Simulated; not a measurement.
# NiPt2: a closer look at a trial structure, part 2 of 2

This session takes a relaxed cell of NiPt2 and sets out to compute bands, density of states and charges, tighten the relaxation and test it by its phonons.

DFT PBE, scalar-relativistic, plane waves, PAW.

**3. Tight relaxation for the response runs, on the response runs' mesh and smearing**

input.yaml reads:

```yaml
crystal:
  lattice:
    - [2.7478487116, -2.89e-08, 0.0]
    - [-1.3739243308, 2.3797068044, 0.0]
    - [0.0, 0.0, 6.5764305]
  atoms:
    - { symbol: Ni, position: [0.0, 0.0, 0.0], spin: 1.0 }
    - { symbol: Pt, position: [0.6666666667, 0.3333333333, 0.316104], spin: 0.33 }
    - { symbol: Pt, position: [0.3333333333, 0.6666666667, 0.683896], spin: 0.33 }
basis:
  ecutwfc: 420
kpoints:
  mp_grid: { grid: [18, 18, 8] }
hamiltonian:
  xc: pbe
scf:
  occupations: { method: gaussian, width: 0.2 }
output:
  forces: true
  stress: true
  eigenvalues: true
  populations: true
magnetization:
  spin_polarized: true
relax:
  adjacent_minimum: "off"
  f_tol: 0.001
  max_steps: 60
  cell: { stress_tol: 0.01 }
```

Started as:

```bash
> dft run input.yaml --threads 1 --pin off --max-ram 3072MiB --backend cpu --events-out ev --progress --plain --runs-dir out
```

What it wrote:

```text
Warning: RAYON_NUM_THREADS=1 ignored (pool sized by the plan → 1); use --threads N
Engine: dft, aarch64-unknown-linux-gnu
Pseudopotentials: kind: paw
Pseudopotential: Ni, paw, valence charge 18, recommended cutoff 420 eV (normal), Ni.paw
Pseudopotential: Pt, paw, valence charge 18, recommended cutoff 420 eV (normal), Pt.paw
Functional definition: PBE
  parameter kappa = 0.804
  parameter beta = 0.06672455060314922
  exchange = pbe_x(kappa = kappa, mu = beta*pi^2/3)
  correlation = pbe_c(beta = beta)
Crystal: 3 atoms, lattice volume = 43.004 Å³
Basis set: ecut = 420 eV, 843 PW (Γ), exchange–correlation on 40×40×90 points (8 copies of the dense FFT grid, shifted against one another)
Bands: 34, of which v1, the nominal top of the filled ones, is band 27 counted from 1 (26 counted from 0)
Symmetry: 12 space group operations
Space group: P-3m1 (ITA 164), of the structure as read, at distance tolerance 3.5e-5 Å
Magnetic group: BNS 164.85 (UNI 1315), of the structure as read, at distance tolerance 3.5e-5 Å
k-points: 266 of 2592
Non-local potential: Ni, projectors of the file, l = 0: 3, l = 1: 2, l = 2: 3, l = 3: 1
Non-local potential: Pt, projectors of the file, l = 0: 3, l = 1: 2, l = 2: 2, l = 3: 1
PAW form: soft (Blöchl's): semilocal exchange-correlation on the pseudo side does not see the compensation charge
PAW one-centre angular grid: Ni, 590 points (default); XC on 64 Gauss nodes
PAW one-centre angular grid: Pt, 590 points (default); XC on 64 Gauss nodes
Initial density: superposition of atomic densities (chi_scale 0.1, normalization cell)
Starting moments: Σ|m| = 1.66 μB on 3 of 3 sites
Initial wavefunctions: pseudopotential atomic-orbital guess
Functional: x = pbe(κ = 0.804, μ = 0.2195149727645171), c = pbe(β = 0.06672455060314922)
SCF iter   1: F=—  HF=-30884.915374 eV  |F-HF|=—  |Δ(HF+E_count)|=         —  Δρ=4.63e-2 (↑4.37e-2 ↓4.63e-2)  dr2=5.60e0  dr2_m=2.95e-2  M=1.421 μB ∫|m|=1.465 μB  β_m=0.30  ethr=3.10e-3  ⟨swp⟩=5.0  Hψ=60347  notcnv=0
Mixer restart at iter 1: flushing history
preconditioner: auto → Kerker (q_TF=auto, 2.834 Å⁻¹)  [metal: Δε(μ)=0.002 eV  Ē_g=9.630 eV  σ=0.200 eV  W_gap=0.01  n_scr=22 (ndim 8)  ℏωp=31.0 eV  f_vac=0.000  D(μ)=4.70/eV (n_scr^D=50)]
spin=Collinear: Kerker preconditioning applied to the charge; magnetization (m = ρ↑ − ρ↓) channel mixes plain (no charge-response kernel on spin).
SCF iter   2: F=—  HF=-30885.449955 eV  |F-HF|=—  |Δ(HF+E_count)|=   5.35e-1  Δρ=3.62e-2 (↑3.14e-2 ↓3.62e-2)  dr2=3.86e0  dr2_m=1.45e-2  M=1.371 μB ∫|m|=1.429 μB  β_m=0.65  ethr=3.10e-3  ⟨swp⟩=2.0  Hψ=24791  notcnv=0  defer=698
SCF iter   3: F=—  HF=-30885.943407 eV  |F-HF|=—  |Δ(HF+E_count)|=   4.93e-1  Δρ=1.14e-2 (↑1.14e-2 ↓1.02e-2)  dr2=4.22e-1  dr2_m=1.30e-2  M=1.223 μB ∫|m|=1.323 μB  β_m=0.82  ethr=3.10e-3  ⟨swp⟩=3.0  Hψ=32018  notcnv=0  defer=699
SCF iter   4: F=—  HF=-30885.937079 eV  |F-HF|=—  |Δ(HF+E_count)|=   6.33e-3  Δρ=3.84e-3 (↑3.84e-3 ↓2.08e-3)  dr2=4.06e-2  dr2_m=7.57e-4  M=1.243 μB ∫|m|=1.335 μB  β_m=0.85  ethr=7.82e-4  ⟨swp⟩=2.3  Hψ=32937  notcnv=0  defer=704
SCF iter   5: F=—  HF=-30885.957106 eV  |F-HF|=—  |Δ(HF+E_count)|=         —  Δρ=2.86e-2 (↑4.91e-3 ↓2.86e-2)  dr2=3.44e-1  dr2_m=6.66e-2  M=1.428 μB ∫|m|=1.525 μB  β_m=0.85  ethr=7.51e-5  ⟨swp⟩=2.0  Hψ=35408  notcnv=0  defer=691
Mixer restart at iter 5: flushing history
SCF iter   6: F=—  HF=-30886.111606 eV  |F-HF|=—  |Δ(HF+E_count)|=   1.54e-1  Δρ=3.80e-2 (↑1.93e-2 ↓3.80e-2)  dr2=8.46e-1  dr2_m=3.96e-2  M=1.230 μB ∫|m|=1.329 μB  β_m=0.53  ethr=7.51e-5  ⟨swp⟩=2.7  Hψ=40556  notcnv=0  defer=692  recentre
SCF iter   7: F=—  HF=-30885.945996 eV  |F-HF|=—  |Δ(HF+E_count)|=   1.66e-1  Δρ=1.20e-2 (↑1.64e-3 ↓1.20e-2)  dr2=6.33e-2  dr2_m=1.42e-2  M=1.403 μB ∫|m|=1.504 μB  β_m=0.69  ethr=7.51e-5  ⟨swp⟩=2.3  Hψ=38664  notcnv=0  defer=701
SCF iter   8: F=—  HF=-30885.942489 eV  |F-HF|=—  |Δ(HF+E_count)|=   3.51e-3  Δρ=2.56e-3 (↑5.42e-4 ↓2.56e-3)  dr2=1.80e-3  dr2_m=5.93e-4  M=1.384 μB ∫|m|=1.489 μB  β_m=0.84  ethr=7.51e-5  ⟨swp⟩=2.0  Hψ=24491  notcnv=0  defer=696
SCF iter   9: F=—  HF=-30885.943715 eV  |F-HF|=—  |Δ(HF+E_count)|=   1.23e-3  Δρ=8.43e-4 (↑2.12e-4 ↓8.43e-4)  dr2=3.39e-4  dr2_m=4.73e-5  M=1.375 μB ∫|m|=1.479 μB  β_m=0.92  ethr=3.34e-6  ⟨swp⟩=2.0  Hψ=25571  notcnv=0  defer=691
SCF iter  10: F=—  HF=-30885.943736 eV  |F-HF|=—  |Δ(HF+E_count)|=   2.12e-5  Δρ=1.91e-4 (↑1.11e-4 ↓1.91e-4)  dr2=3.68e-5  dr2_m=7.85e-7  M=1.375 μB ∫|m|=1.479 μB  β_m=0.90  ethr=6.27e-7  ⟨swp⟩=1.8  Hψ=19913  notcnv=0  defer=691
SCF iter  11: F=—  HF=-30885.943733 eV  |F-HF|=—  |Δ(HF+E_count)|=   3.60e-6  Δρ=3.80e-5 (↑1.02e-5 ↓3.80e-5)  dr2=6.66e-7  dr2_m=1.54e-7  M=1.377 μB ∫|m|=1.481 μB  β_m=0.95  ethr=6.81e-8  ⟨swp⟩=1.3  Hψ=18311  notcnv=0  defer=691
SCF iter  12: F=—  HF=-30885.943733 eV  |F-HF|=—  |Δ(HF+E_count)|=   1.76e-8  Δρ=8.89e-6 (↑5.73e-6 ↓8.89e-6)  dr2=8.99e-8  dr2_m=1.40e-9  M=1.377 μB ∫|m|=1.481 μB  β_m=0.98  ethr=1.23e-9  ⟨swp⟩=1.8  Hψ=20302  notcnv=0  defer=691
SCF iter  13: F=-30885.943733 eV  HF=-30885.943733 eV  |F-HF|=2.93e-8  |Δ(HF+E_count)|=   3.45e-9  Δρ=6.49e-6 (↑1.95e-6 ↓6.49e-6)  dr2=3.39e-8  dr2_m=2.78e-9  M=1.377 μB ∫|m|=1.481 μB  ethr=1.67e-10  ⟨swp⟩=7.3  Hψ=66958  notcnv=0
SCF 1 converged in 13 iterations: F = -30885.943733 eV  dr2 = 3.39e-8
relax step   1: F+E_penalty+E_count = -30885.94373260 eV  Δ(F+E_penalty+E_count) = +0.000e0 eV  max|allowed force component| = 2.182e-2 eV/Å  Δτ_max = 0.0000 Å  P = +0.019 GPa  Ω = 43.004 Å³  (13 SCF iters, dr2 threshold 1.00e-7 eV, accepted)
[... 19 lines left out ...]
relax step   2: F+E_penalty+E_count = -30885.94374086 eV  Δ(F+E_penalty+E_count) = -8.261e-6 eV  max|allowed force component| = 1.695e-2 eV/Å  Δτ_max = 0.0028 Å  P = +0.132 GPa  Ω = 42.976 Å³  energy of the carried Pulay correction = +1.238e-5 eV  (12 SCF iters, dr2 threshold 2.98e-8 eV, rejected (line search))
[... 17 lines left out ...]
relax step   3: F+E_penalty+E_count = -30885.94376355 eV  Δ(F+E_penalty+E_count) = -3.095e-5 eV  max|allowed force component| = 2.270e-3 eV/Å  Δτ_max = 0.0013 Å  P = -0.013 GPa  Ω = 43.007 Å³  energy of the carried Pulay correction = -1.586e-6 eV  (13 SCF iters, accepted)
[... 13 lines left out ...]
relax step   4: F+E_penalty+E_count = -30885.94376541 eV  Δ(F+E_penalty+E_count) = -1.858e-6 eV  max|allowed force component| = 9.641e-6 eV/Å  Δτ_max = 0.0002 Å  P = +0.002 GPa  Ω = 43.004 Å³  energy of the carried Pulay correction = -2.065e-7 eV  (10 SCF iters, dr2 threshold 5.84e-10 eV, accepted)
[... 15 lines left out ...]
relax step   5: F+E_penalty+E_count = -30885.94376575 eV  Δ(F+E_penalty+E_count) = -3.407e-7 eV  max|allowed force component| = 1.046e-5 eV/Å  Δτ_max = 0.0000 Å  P = +0.002 GPa  Ω = 43.004 Å³  stress off target by 2.14e-3 GPa  SCF on the basis re-selected at this cell (its energy is not comparable with the rows above)  (10 SCF iters)
basis re-selected at this cell: Δ(F+E_penalty+E_count) = -3.407e-7 eV, ΔP = -0.000 GPa vs the last step (what re-selecting the basis moved, of the pressure what is left beyond the Pulay correction that the steps carried, after the strain that the cell walked since its last selection, with what the two solves' SCF thresholds leave and, on support functions, any second-order correction that the steps lacked; it is no measure of the basis error at this ecutwfc). This SCF's stress stands 2.14e-3 GPa from its target on what of the cell is left free (relax.cell.stress_tol is 1.00e-2 GPa) and its largest allowed force component is 1.05e-5 eV/Å (relax.f_tol is 1.00e-3 eV/Å): within both
SCF converged after 10 iterations
Magnetization: 1.3760 μB (27.6880 up, 26.3120 down)
Absolute magnetization: 1.4805 μB (∫|ρ↑−ρ↓|, with the PAW one-centre terms)
Spin contamination: 0.0303 ħ² per cell (⟨S²⟩ above its minimum at these occupations)
Per-site moments (μB) at R_I (Å): [(0.8776568527039447, 1.0791884895650827), (0.26781485399975363, 1.079188489565083), (0.2678148539997536, 1.0791884895650827)]
Free energy (F): -30885.943766 eV
Harris-Foulkes:  -30885.943766 eV  (|F-HF|=2.18e-11)
Internal energy: -30885.850861 eV  (E = F + TS)
E sigma→0 (E₀):  -30885.897313 eV
Entropy (-TS):   -0.092905 eV (-30.968 meV/atom)
Fermi energy:    20.777245 eV
--- Per-component energies (eV) ---
  E_band       = -582.875055
  E_kinetic    = 1555.489552
  E_local      = -6762.028635  (includes V_loc(G=0)·N_el)
  E_nonlocal   = 1037.843393
  E_hartree    = 2703.017749
  E_xc         = -607.661931
  E_vxc        = -714.077009  (∫ρ·V_xc dr)
  E_paw        = -20539.825149  (= ΣΔE_a)
  E_vpaw       = -1106.138722  (= ΣTr[D̂ρ^β])
  E_aug_tail   = 0.000895  (compensation charges beyond the density's cutoff)
  E_ewald      = -8272.686735
  E_smearing   = -0.092905  (= −TS)
  E_closure    = 0.000000  (closes the sum)
  Σ components = -30885.943766   (vs F -30885.943766, Δ=0.00e0)
--- Forces (eV/Å), atoms counted from 1 ---
  atom   1  Ni    -0.00000000     0.00000000     0.00000000
  atom   2  Pt     0.00000000     0.00000000    -0.00001046
  atom   3  Pt    -0.00000000    -0.00000000     0.00001046
  max |Σ_I F_I| component: 2.31e-18 eV/Å
--- Stress (GPa, compression-positive) ---
        0.002141      -0.000000      -0.000000
       -0.000000       0.002141      -0.000000
       -0.000000      -0.000000       0.000749
  P = ⅓ Tr σ = 0.0017 GPa (0.017 kbar)
--- Band table (eV; the first three rows and the last of 532) ---
  k-point 0 ↑: bands = ["-82.8240", "-77.7542", "-77.7453", "-43.3492", "-43.1137", "-43.1137", "-32.0156", "-31.8560", "-31.8281", "-31.8281", "-31.8095", "-31.8095", "11.1131", "13.1730", "14.9143", "17.1175", "17.1175", "17.1885", "17.1885", "17.3028", "18.0320", "18.2338", "18.2338", "18.5780", "19.3624", "19.3624", "19.8382", "19.8382", "19.8947", "19.8947", "30.7121", "31.3841", "36.1452", "36.4408"]
[... 3 lines left out ...]
--- Relaxed structure (4 steps of the walk, 3 accepted, 1 SCFs on fresh bases) ---
  F+E_penalty+E_count = -30885.94376575 eV   max|allowed force component| = 1.046e-5 eV/Å   (the final SCF, on the basis selected at the relaxed cell)
  cell:  # Å, volume = 43.0042 Å³
    - [2.74790570993988, -2.8884355968235795e-8, -2.511674577123705e-21]
    - [-1.373952829955354, 2.3797561664544276, 1.255837279288826e-21]
    - [-6.011194584881885e-21, 3.756208348991455e-29, 6.576228166321965]
  atoms:
    - { symbol: Ni, position: [-1.7939624764558014e-35, 1.0116424313605974e-35, -2.1981573387681046e-20] }
    - { symbol: Pt, position: [0.6666666666666666, 0.33333333333333326, 0.3163339743484783] }
    - { symbol: Pt, position: [0.3333333333333332, 0.6666666666666666, 0.6836660256515218] }
--- Löwdin populations: 3 sites ---
  site symbol       q [e]    m [muB]
     0     Ni     17.6052     0.8527
     1     Pt     17.9447     0.2818
     2     Pt     17.9447     0.2818
  spilling = 0.009358 (of n_electrons = 54.000000)
```

It took 4.3 min on 1 thread of Arm Neoverse V2, shared host; peak memory 0.78 GiB.

Step by step:

```
step  E - E(step 1) (eV/cell)  largest force component (eV/Å)  pressure (GPa)  volume (Å³)
   1                   0.0000                          0.0218            0.02        43.00
   2                   0.0000                          0.0170            0.13        42.98
   3                   0.0000                          0.0023           -0.01        43.01
   4                   0.0000                          0.0000            0.00        43.00
   5                   0.0000                          0.0000            0.00        43.00
```

Step 1 is the start. Step 5 repeats the geometry before it on a plane-wave basis chosen anew for that cell, so its energy need not be comparable with the rows above. Step 2 was tried and not accepted.

|  | before | after | change |
| --- | --- | --- | --- |
| a (Å) | 2.748 | 2.748 | 0.0 % |
| b (Å) | 2.748 | 2.748 | 0.0 % |
| c (Å) | 6.576 | 6.576 | 0.0 % |
| volume (Å³/atom) | 14.33 | 14.33 | 0.0 % |
| shortest distance (Å) | 2.615 | 2.616 | 0.0 % |
| space group (0.01 Å) | P-3m1 | P-3m1 | same |

Forces and stress were held to the start's 12 operations: a distortion of lower symmetry was not tested.

Per atom:

| atom | moment in the atom's sphere (μB) | Löwdin electrons |
| --- | --- | --- |
| Ni1 | 0.88 | 17.61 |
| Pt2 | 0.27 | 17.94 |
| Pt3 | 0.27 | 17.94 |

The Löwdin counts miss 0.51 of the 54 electrons, which the atomic orbitals do not span, so they are no charges.

**4. Zone-centre modes**

input.yaml reads:

```yaml
crystal:
  lattice:
    - [2.7479057099, -2.89e-08, 0.0]
    - [-1.37395283, 2.3797561665, 0.0]
    - [0.0, 0.0, 6.5762281663]
  atoms:
    - { symbol: Ni, position: [0.0, 0.0, 0.0], spin: 0.97 }
    - { symbol: Pt, position: [0.6666666667, 0.3333333333, 0.3163339743], spin: 0.29 }
    - { symbol: Pt, position: [0.3333333333, 0.6666666667, 0.6836660257], spin: 0.29 }
basis:
  ecutwfc: 420
kpoints:
  mp_grid: { grid: [18, 18, 8] }
hamiltonian:
  xc: pbe
scf:
  occupations: { method: gaussian, width: 0.2 }
output:
  eigenvalues: true
  populations: true
magnetization:
  spin_polarized: true
phonons:
  method: dfpt
  eigenvectors: true
```

Started as:

```bash
> dft run input.yaml --threads 1 --pin off --max-ram 3072MiB --backend cpu --events-out ev --progress --plain --runs-dir out
```

What it wrote:

```text
Warning: RAYON_NUM_THREADS=1 ignored (pool sized by the plan → 1); use --threads N
[... 9 set-up lines as earlier in the session ...]
Crystal: 3 atoms, lattice volume = 43.004 Å³
Basis set: ecut = 420 eV, 843 PW (Γ), exchange–correlation on 40×40×90 points (8 copies of the dense FFT grid, shifted against one another)
Bands: 34, of which v1, the nominal top of the filled ones, is band 27 counted from 1 (26 counted from 0)
[... 2 set-up lines as earlier in the session ...]
Magnetic group: BNS 164.85 (UNI 1315), of the structure as read, at distance tolerance 3.5e-5 Å
k-points: 266 of 2592
[... 6 set-up lines as earlier in the session ...]
Starting moments: Σ|m| = 1.55 μB on 3 of 3 sites
[... 2 set-up lines as earlier in the session ...]
SCF 1 converged in 13 iterations: F = -30885.943766 eV  dr2 = 6.72e-10
a single point of the input's cell can leave the moments in the input for a lower state (scf.lower_state_search): this run first made a single point of its cell. This run's own SCFs start from the density of the state that the single point found, with the moments in the input. The single point stayed on the moments in the input.
k-points: 695 of 2592 (irreducible under 2 space group operations, time reversal used)
[... 1 set-up line as earlier in the session ...]
Stability of the state it starts from, as read at its close in the collinear treatment: not read negative (Ritz values of 1 − χ₀K, real part plus size of imaginary part, from 0.56 to 0.69, by its mixing steps under the symmetry group of the SCF that read it); its run was given moments
Starting moments: Σ|m| = 1.55 μB on 3 of 3 sites; this step starts from the density that it was given
iter 1 solved again at ethr=1.68e-8 eV; its pass at ethr=3.10e-3 eV (dr2=9.05e-6 eV) is discarded
SCF iter   1: F=—  HF=-30885.943766 eV  |F-HF|=—  |Δ(HF+E_count)|=         —  Δρ=4.32e-7 (↑2.95e-7 ↓4.32e-7)  dr2=1.83e-10  dr2_m=1.49e-11  M=1.376 μB ∫|m|=1.480 μB  β_m=0.65  ethr=1.68e-8  ⟨swp⟩=3.2  Hψ=297533  notcnv=0
eigensolver tolerance schedule: the retry pair's looser diagonalisation over-reported the residual by 49470.36 of it (diagonalisation noise at 0.37 of the residual, at the tolerance the schedule requests for it); recorded, not acted on — ethr = c·dr2/N_el stays at c = 1.0e-1
preconditioner: auto → none  [metal: Δε(μ)=0.002 eV  Ē_g=9.772 eV  σ=0.200 eV  W_gap=0.01  n_scr=4 (ndim 8)  ℏωp=31.0 eV  f_vac=0.000  D(μ)=4.65/eV (n_scr^D=50)]
SCF iter   2: F=—  HF=-30885.943766 eV  |F-HF|=—  |Δ(HF+E_count)|=   1.89e-8  Δρ=8.83e-7 (↑7.33e-7 ↓8.83e-7)  dr2=1.29e-9  dr2_m=1.60e-11  M=1.376 μB ∫|m|=1.480 μB  β_m=0.30  ethr=1.00e-12  ⟨swp⟩=3.0  Hψ=120032  notcnv=0
SCF iter   3: F=—  HF=-30885.943766 eV  |F-HF|=—  |Δ(HF+E_count)|=  2.15e-10  Δρ=3.94e-7 (↑3.94e-7 ↓3.53e-7)  dr2=1.12e-10  dr2_m=1.23e-11  M=1.376 μB ∫|m|=1.480 μB  β_m=0.65  ethr=1.00e-12  ⟨swp⟩=2.0  Hψ=66294  notcnv=0
SCF iter   4: F=—  HF=-30885.943766 eV  |F-HF|=—  |Δ(HF+E_count)|=  3.64e-12  Δρ=2.76e-7 (↑1.47e-7 ↓2.76e-7)  dr2=4.12e-11  dr2_m=5.72e-12  M=1.376 μB ∫|m|=1.480 μB  β_m=0.62  ethr=1.00e-12  ⟨swp⟩=2.1  Hψ=57224  notcnv=0
SCF iter   5: F=—  HF=-30885.943766 eV  |F-HF|=—  |Δ(HF+E_count)|=  3.64e-12  Δρ=1.66e-7 (↑1.66e-7 ↓1.00e-7)  dr2=2.70e-11  dr2_m=2.88e-12  M=1.376 μB ∫|m|=1.480 μB  β_m=0.56  ethr=1.00e-12  ⟨swp⟩=1.2  Hψ=49454  notcnv=0
SCF iter   6: F=—  HF=-30885.943766 eV  |F-HF|=—  |Δ(HF+E_count)|=  3.64e-12  Δρ=9.19e-8 (↑9.19e-8 ↓7.80e-8)  dr2=6.22e-12  dr2_m=1.95e-12  M=1.376 μB ∫|m|=1.480 μB  β_m=0.66  ethr=1.00e-12  ⟨swp⟩=1.0  Hψ=47260  notcnv=0
SCF iter   7: F=—  HF=-30885.943766 eV  |F-HF|=—  |Δ(HF+E_count)|=  2.18e-11  Δρ=7.52e-8 (↑7.52e-8 ↓4.98e-8)  dr2=1.68e-12  dr2_m=8.33e-13  M=1.376 μB ∫|m|=1.480 μB  β_m=0.83  ethr=1.00e-12  ⟨swp⟩=1.0  Hψ=47260  notcnv=0
SCF iter   8: F=-30885.943766 eV  HF=-30885.943766 eV  |F-HF|=7.28e-12  |Δ(HF+E_count)|=  2.18e-11  Δρ=5.52e-8 (↑3.64e-8 ↓5.52e-8)  dr2=2.08e-12  dr2_m=1.11e-13  M=1.376 μB ∫|m|=1.480 μB  ethr=1.00e-12  ⟨swp⟩=3.0  Hψ=175917  notcnv=0
SCF 2 converged in 8 iterations: F = -30885.943766 eV  dr2 = 2.08e-12
DFPT response loops at Γ: preconditioner auto → Kerker (q_TF=auto, 2.834 Å⁻¹) (partly filled bands, converged f_vac=0.000); β = 1.00, the filter's whole step (`scf.mixing.beta` (0.30) is not read by the response loops under this deck's `scf.mixing.preconditioner`; to damp them name `kerker` or `kerker_dos`, under which they read `scf.mixing.beta`, and type it under 1.00, their step now; both keys bind the ground state too); Broyden in place of MSR1
the response loops of the zone centre start from zero, take more passes and end by a threshold: the memory limit or budget leaves too little room for the subspace of the ground state's own states beside the solves, or none could be made (phonons.method)
```

Wall time 25 min (1 thread of Arm Neoverse V2, shared host).

Time ran out before the run ended; nothing from it is used below.

**5. Results**

The summary covers parts 1 to 2.

| quantity | value |
| --- | --- |
| gap | none (metal) |
| states at the Fermi level | 4.67 per eV per cell |
| Bader charges | Ni +0.36, Pt -0.18 e |

What this shows: It comes out metallic. Of the projected weight within 0.25 eV of the Fermi level, the largest part is Pt 5d (48 %) and Ni 3d (48 %). Bader charges reach 0.4 e, so charge transfer in this metal is small. Spin-orbit coupling is left out, which matters for the bands of Pt. Other magnetic orders were not searched.
